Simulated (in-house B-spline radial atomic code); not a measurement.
# Pr¹⁸⁺: excited configurations

Aim: the energies of several excited configurations of Pr¹⁸⁺ above a reference configuration, each from its own self-consistent run.

The numbers are computed with in-house B-spline radial atomic code version 1 (Dirac-Hartree-Fock, average of configuration, Fermi nucleus, basis-set limit), except any that are marked as measured or tabulated.

**1. The atom as given**

| Property | Result |
| --- | --- |
| element | praseodymium (Z = 59) |
| charge | +18 |
| electrons | 41 |
| configuration | [Kr] 4d5 |
| Hamiltonian | Dirac-Coulomb |
| nucleus | Fermi, rms radius 4.892 fm |

The outer shells:

[Kr] 4d5
```
[Kr] core
4d [↑ ][↑ ][↑ ][↑ ][↑ ]
```

The boxes draw the filling by Hund's rule, which heavy ions in jj coupling don't follow; these runs average over all states of the configuration.

Input settings:

```ini
Z = 59
electrons = 41.0
configuration = [Kr] 4d5
hamiltonian = dirac
method = hf
spin_polarised = False
nucleus = fermi
rms_radius = 4.8919
mass_number = 141
atomic_mass = 140.907659604
speed_of_light = 137.035999084
```

From the earlier run of the reference: total energy -9115.636122 hartree. Levels, eight at most:

```csv
orbital,occupation,energy (eV),<r> (bohr)
3p3/2,4,-1705.69,0.2715
3d3/2,4,-1415.70,0.2433
3d5/2,6,-1394.64,0.2470
4s1/2,2,-721.81,0.5938
4p1/2,2,-652.14,0.6036
4p3/2,4,-627.72,0.6242
4d3/2,2,-519.81,0.6411
4d5/2,3,-515.14,0.6476
```

**2. [Ar] 3d9 4s2 4p6 4d5 7d1**

Settings: those of step 1 with these lines changed.

```diff
@@ -2,3 +2,3 @@
 electrons = 41.0
-configuration = [Kr] 4d5
+configuration = [Ar] 3d9 4s2 4p6 4d5 7d1
 hamiltonian = dirac
```

Results of the run (chosen fields of its result record, rounded):

```text
status: converged
scf [iteration, energy, orbital gradient]:
  - [1, -9032.44888878, 2.31]
  - [2, -9066.9141033, 0.604]
  - [3, -9068.78828348, 0.222]
  - [4, -9069.05443372, 0.0805]
  - [5, -9069.09611075, 0.0224]
  - [6, -9069.09879424, 0.00054]
  - [7, -9069.09879612, 1.74e-05]
  - [8, -9069.09879612, 6.31e-07]
  - [9, -9069.09879612, 3.92e-08]
energy [hartree]: {"total": -9069.09879612, "kinetic": 9767.08999206, "nuclear": -21393.6888233, "coulomb": 2747.44071826, "exact_exchange": -189.940683157}
breit [hartree]: {"gaunt": 8.679062, "retardation": -0.9034275, "frequency_dependence": -0.1038025}
qed [hartree]: {"self_energy": 6.041883, "uehling": -0.9041414, "wichmann_kroll": 0.02491959}
recoil [hartree]: 0.02355269
total_with_corrections [hartree]: -9056.24074975
orbitals [hartree, bohr; first row names the columns]:
  - ["name", "occ", "eps", "<r>"]
  - ["1s1/2", 2.0, -1571.5501, 0.02409]
  - ["2s1/2", 2.0, -273.23471, 0.10237]
  - ["2p1/2", 2.0, -258.70996, 0.086056]
  - ["2p3/2", 4.0, -240.91378, 0.092297]
  - ["3s1/2", 2.0, -74.756183, 0.26829]
  - ["3p1/2", 2.0, -68.575979, 0.25808]
  - ["3p3/2", 4.0, -64.886373, 0.26965]
  - ["3d3/2", 3.6, -54.501148, 0.24054]
  - ["3d5/2", 5.4, -53.712001, 0.24416]
  - ["4s1/2", 2.0, -27.774477, 0.58472]
  - ["4p1/2", 2.0, -25.198116, 0.59285]
  - ["4p3/2", 4.0, -24.260408, 0.61273]
  - ["4d3/2", 2.0, -20.277903, 0.62509]
  - ["4d5/2", 3.0, -20.095199, 0.63135]
  - ["7d3/2", 0.4, -4.6777204, 2.9099]
  - ["7d5/2", 0.6, -4.6600954, 2.9213]
sum_r [bohr^k]: {"-1": 362.6122, "1": 15.97699, "2": 16.40356}
energy_minus_base [hartree]: 46.5373261
energy_minus_base_with_corrections [hartree]: 46.5084496
```

Wall time 1.6 s (1 thread, shared host).

energy_minus_base is the energy less that of the reference run.

**3. [Kr] 4d4 8d1**

Settings: those of step 2 with these lines changed.

```diff
@@ -2,3 +2,3 @@
 electrons = 41.0
-configuration = [Ar] 3d9 4s2 4p6 4d5 7d1
+configuration = [Kr] 4d4 8d1
 hamiltonian = dirac
```

Results of the run:

```text
status: converged
scf [iteration, energy, orbital gradient]:
  - [1, -9068.16172971, 2.28]
  - [2, -9098.22849025, 0.63]
  - [3, -9099.85469513, 0.23]
  - [4, -9100.08193971, 0.0831]
  - [5, -9100.1164448, 0.0236]
  - [6, -9100.11886932, 0.000501]
  - [7, -9100.11887073, 1.66e-05]
  - [8, -9100.11887073, 5.09e-07]
energy [hartree]: {"total": -9100.11887073, "kinetic": 9797.36395382, "nuclear": -21494.002881, "coulomb": 2790.63685995, "exact_exchange": -194.116803524}
breit [hartree]: {"gaunt": 8.709684, "retardation": -0.9062675, "frequency_dependence": -0.1035729}
qed [hartree]: {"self_energy": 6.038357, "uehling": -0.9037057, "wichmann_kroll": 0.02490755}
recoil [hartree]: 0.02354253
total_with_corrections [hartree]: -9087.23592509
orbitals [hartree, bohr; first row names the columns]:
  - ["name", "occ", "eps", "<r>"]
  - ["1s1/2", 2.0, -1569.8001, 0.02409]
  - ["2s1/2", 2.0, -271.50816, 0.10242]
  - ["2p1/2", 2.0, -256.96911, 0.086102]
  - ["2p3/2", 4.0, -239.18237, 0.092356]
  - ["3s1/2", 2.0, -73.741735, 0.26958]
  - ["3p1/2", 2.0, -67.551876, 0.25952]
  - ["3p3/2", 4.0, -63.908231, 0.27124]
  - ["3d3/2", 4.0, -53.262271, 0.24298]
  - ["3d5/2", 6.0, -52.486028, 0.24668]
  - ["4s1/2", 2.0, -27.499263, 0.59001]
  - ["4p1/2", 2.0, -24.913607, 0.59908]
  - ["4p3/2", 4.0, -23.99998, 0.61916]
  - ["4d3/2", 1.6, -20.071111, 0.63336]
  - ["4d5/2", 2.4, -19.895012, 0.63963]
  - ["8d3/2", 0.4, -3.4484285, 3.9919]
  - ["8d5/2", 0.6, -3.4373182, 4.0053]
sum_r [bohr^k]: {"-1": 364.3124, "1": 16.79311, "2": 24.52887}
energy_minus_base [hartree]: 15.5172515
energy_minus_base_with_corrections [hartree]: 15.5132743
```

Run time: 1.4 s. Hardware: 1 thread, shared host.

Radial density 4πr²n(r) and radial functions P(r) = rR(r):

```csv
r (bohr),4πr²n,4d5/2,8d5/2
0.00260,13.92,0.0001,0.0000
0.00408,26.38,0.0003,0.0001
0.00641,45.34,0.0010,0.0003
0.0101,67.04,0.0036,0.0009
0.0158,79.17,0.0120,0.0032
0.0249,73.51,0.0391,0.0103
0.0392,72.39,0.1156,0.0304
0.0616,97.06,0.2941,0.0768
0.0968,91.09,0.5980,0.1532
0.152,74.98,0.8354,0.2004
0.239,83.31,0.4812,0.0710
0.376,33.03,-0.6632,-0.2219
0.591,28.10,-1.4228,-0.1288
0.929,6.715,-0.8189,0.3413
1.46,0.1801,-0.1237,-0.2824
2.30,0.06141,-0.0024,0.2425
3.61,0.07206,-0.0001,-0.2627
5.67,0.1321,-0.0002,-0.3657
8.92,1.699e-05,0.0000,-0.0042
14.0,1.658e-09,0.0000,0.0000
```

On the record's full grid the radial density has clear maxima near r = 0.016, 0.077, 0.19, 2.9, 4.5 bohr.

**4. Configuration [Ar] 3d10 4s2 4p5 4d5 6s1**

Settings: those of step 3 with these lines changed.

```diff
@@ -2,3 +2,3 @@
 electrons = 41.0
-configuration = [Kr] 4d4 8d1
+configuration = [Ar] 3d10 4s2 4p5 4d5 6s1
 hamiltonian = dirac
```

Results of the run:

```text
status: converged
scf [iteration, energy, orbital gradient]:
  - [1, -9068.32969972, 2.66]
  - [2, -9098.05686715, 0.659]
  - [3, -9100.04181822, 0.232]
  - [4, -9100.30512454, 0.0816]
  - [5, -9100.34202073, 0.0252]
  - [6, -9100.34511049, 0.000792]
  - [7, -9100.34511352, 1.18e-05]
  - [8, -9100.34511352, 2.56e-07]
energy [hartree]: {"total": -9100.34511353, "kinetic": 9796.98889701, "nuclear": -21505.8188913, "coulomb": 2801.50322006, "exact_exchange": -193.018339328}
breit [hartree]: {"gaunt": 8.695109, "retardation": -0.9039484, "frequency_dependence": -0.1029327}
qed [hartree]: {"self_energy": 6.039893, "uehling": -0.9040705, "wichmann_kroll": 0.02491703}
recoil [hartree]: 0.02354523
total_with_corrections [hartree]: -9087.47260051
orbitals [hartree, bohr; first row names the columns]:
  - ["name", "occ", "eps", "<r>"]
  - ["1s1/2", 2.0, -1569.5869, 0.024089]
  - ["2s1/2", 2.0, -271.20906, 0.10242]
  - ["2p1/2", 2.0, -256.67287, 0.086104]
  - ["2p3/2", 4.0, -238.88253, 0.09236]
  - ["3s1/2", 2.0, -73.440485, 0.26959]
  - ["3p1/2", 2.0, -67.237533, 0.25991]
  - ["3p3/2", 4.0, -63.59536, 0.27169]
  - ["3d3/2", 4.0, -52.966527, 0.24299]
  - ["3d5/2", 6.0, -52.190664, 0.2467]
  - ["4s1/2", 2.0, -27.124406, 0.59009]
  - ["4p1/2", 1.6667, -24.652784, 0.59886]
  - ["4p3/2", 3.3333, -23.742785, 0.61889]
  - ["4d3/2", 2.0, -19.732036, 0.63412]
  - ["4d5/2", 3.0, -19.556325, 0.64036]
  - ["6s1/2", 1.0, -8.0324158, 1.7935]
sum_r [bohr^k]: {"-1": 364.5127, "1": 14.61666, "2": 10.25307}
energy_minus_base [hartree]: 15.2910087
energy_minus_base_with_corrections [hartree]: 15.2765989
```

It took 1.3 s on 1 thread, shared host.

**5. [Ar] 3d10 4s2 4p5 4d5 8f1**

Settings: those of step 4 with these lines changed.

```diff
@@ -2,3 +2,3 @@
 electrons = 41.0
-configuration = [Ar] 3d10 4s2 4p5 4d5 6s1
+configuration = [Ar] 3d10 4s2 4p5 4d5 8f1
 hamiltonian = dirac
```

Results of the run:

```text
status: converged
scf [iteration, energy, orbital gradient]:
  - [1, -9063.16793174, 2.66]
  - [2, -9093.19015574, 0.659]
  - [3, -9095.12510716, 0.234]
  - [4, -9095.38385404, 0.0825]
  - [5, -9095.42061225, 0.0252]
  - [6, -9095.42360395, 0.000821]
  - [7, -9095.42360714, 1.32e-05]
  - [8, -9095.42360714, 5.18e-07]
energy [hartree]: {"total": -9095.42360714, "kinetic": 9791.61581679, "nuclear": -21481.6907663, "coulomb": 2787.57840764, "exact_exchange": -192.927065246}
breit [hartree]: {"gaunt": 8.691957, "retardation": -0.9036139, "frequency_dependence": -0.1029723}
qed [hartree]: {"self_energy": 6.037115, "uehling": -0.9036834, "wichmann_kroll": 0.02490655}
recoil [hartree]: 0.02352685
total_with_corrections [hartree]: -9082.55637079
orbitals [hartree, bohr; first row names the columns]:
  - ["name", "occ", "eps", "<r>"]
  - ["1s1/2", 2.0, -1569.9703, 0.024089]
  - ["2s1/2", 2.0, -271.57077, 0.10241]
  - ["2p1/2", 2.0, -257.04089, 0.086102]
  - ["2p3/2", 4.0, -239.24937, 0.092357]
  - ["3s1/2", 2.0, -73.782441, 0.26959]
  - ["3p1/2", 2.0, -67.584852, 0.25988]
  - ["3p3/2", 4.0, -63.941881, 0.27166]
  - ["3d3/2", 4.0, -53.316734, 0.24296]
  - ["3d5/2", 6.0, -52.540569, 0.24666]
  - ["4s1/2", 2.0, -27.443269, 0.59002]
  - ["4p1/2", 1.6667, -24.977391, 0.5985]
  - ["4p3/2", 3.3333, -24.06609, 0.61846]
  - ["4d3/2", 2.0, -20.056121, 0.63346]
  - ["4d5/2", 3.0, -19.879973, 0.63968]
  - ["8f5/2", 0.42857, -3.1116467, 4.2641]
  - ["8f7/2", 0.57143, -3.109303, 4.2677]
sum_r [bohr^k]: {"-1": 364.1037, "1": 17.08321, "2": 27.18877}
energy_minus_base [hartree]: 20.212515
energy_minus_base_with_corrections [hartree]: 20.1928286
```

It took 1.8 s on 1 thread, shared host.

**6. [Ar] 3d9 4s2 4p6 4d5 5d1**

Settings: those of step 5 with these lines changed.

```diff
@@ -2,3 +2,3 @@
 electrons = 41.0
-configuration = [Ar] 3d10 4s2 4p5 4d5 8f1
+configuration = [Ar] 3d9 4s2 4p6 4d5 5d1
 hamiltonian = dirac
```

Results of the run:

```text
status: converged
scf [iteration, energy, orbital gradient]:
  - [1, -9038.4672795, 2.34]
  - [2, -9072.26688596, 0.628]
  - [3, -9074.4205972, 0.225]
  - [4, -9074.71508034, 0.0797]
  - [5, -9074.75878617, 0.0234]
  - [6, -9074.76196045, 0.000567]
  - [7, -9074.76196293, 2.31e-05]
  - [8, -9074.76196293, 8.45e-07]
  - [9, -9074.76196293, 3.14e-08]
energy [hartree]: {"total": -9074.76196293, "kinetic": 9772.73524145, "nuclear": -21423.9433828, "coulomb": 2766.52625983, "exact_exchange": -190.080081426}
breit [hartree]: {"gaunt": 8.680959, "retardation": -0.9038181, "frequency_dependence": -0.1037825}
qed [hartree]: {"self_energy": 6.041655, "uehling": -0.9041121, "wichmann_kroll": 0.02491878}
recoil [hartree]: 0.02356027
total_with_corrections [hartree]: -9061.90258272
orbitals [hartree, bohr; first row names the columns]:
  - ["name", "occ", "eps", "<r>"]
  - ["1s1/2", 2.0, -1571.034, 0.02409]
  - ["2s1/2", 2.0, -272.72205, 0.10238]
  - ["2p1/2", 2.0, -258.19587, 0.086059]
  - ["2p3/2", 4.0, -240.40037, 0.092301]
  - ["3s1/2", 2.0, -74.272265, 0.26835]
  - ["3p1/2", 2.0, -68.090534, 0.25814]
  - ["3p3/2", 4.0, -64.402884, 0.26972]
  - ["3d3/2", 3.6, -54.013786, 0.24061]
  - ["3d5/2", 5.4, -53.225235, 0.24423]
  - ["4s1/2", 2.0, -27.341546, 0.58538]
  - ["4p1/2", 2.0, -24.7673, 0.59365]
  - ["4p3/2", 4.0, -23.832447, 0.61365]
  - ["4d3/2", 2.0, -19.854617, 0.62591]
  - ["4d5/2", 3.0, -19.672856, 0.63221]
  - ["5d3/2", 0.4, -10.368098, 1.2531]
  - ["5d5/2", 0.6, -10.308287, 1.2611]
sum_r [bohr^k]: {"-1": 363.125, "1": 14.33014, "2": 8.663604}
energy_minus_base [hartree]: 40.8741593
energy_minus_base_with_corrections [hartree]: 40.8466167
```

Run time: 1.2 s. Hardware: 1 thread, shared host.

**7. The excitation energies**

| net move | configuration | energy above the reference (eV) | with Breit, QED, recoil (eV) | largest <r> (bohr) |
| --- | --- | --- | --- | --- |
| 4p → 6s | [Ar] 3d10 4s2 4p5 4d5 6s1 | 416.09 | 415.70 | 1.79 |
| 4d → 8d | [Kr] 4d4 8d1 | 422.25 | 422.14 | 4.01 |
| 4p → 8f | [Ar] 3d10 4s2 4p5 4d5 8f1 | 550.01 | 549.47 | 4.27 |
| 3d → 5d | [Ar] 3d9 4s2 4p6 4d5 5d1 | 1112.24 | 1111.49 | 1.26 |
| 3d → 7d | [Ar] 3d9 4s2 4p6 4d5 7d1 | 1266.35 | 1265.56 | 2.92 |

Quantum defects of the promoted electron, δ = n − ζ/√(−2ε) with ζ = 19 and ε its orbital energy in hartree:

| promotion | δ |
| --- | --- |
| 4p → 6s | 1.260 |
| 4d → 8d | 0.758 |
| 4p → 8f | 0.382 |
| 3d → 5d | 0.820 |
| 3d → 7d | 0.781 |

**Reading.** The lowest of them is 4p → 6s at 416.09 eV and the highest 3d → 7d at 1266.35 eV. 3 of them lie more than 2 % above the ionisation threshold that Koopmans' theorem gives (515.14 eV), where such states can decay by emitting an electron. Two partly filled shells share a symmetry and can mix in the average, which may lower the energy, for: 4d → 8d; 3d → 5d; 3d → 7d. These are averages over configurations, without correlation, not spectroscopic levels.
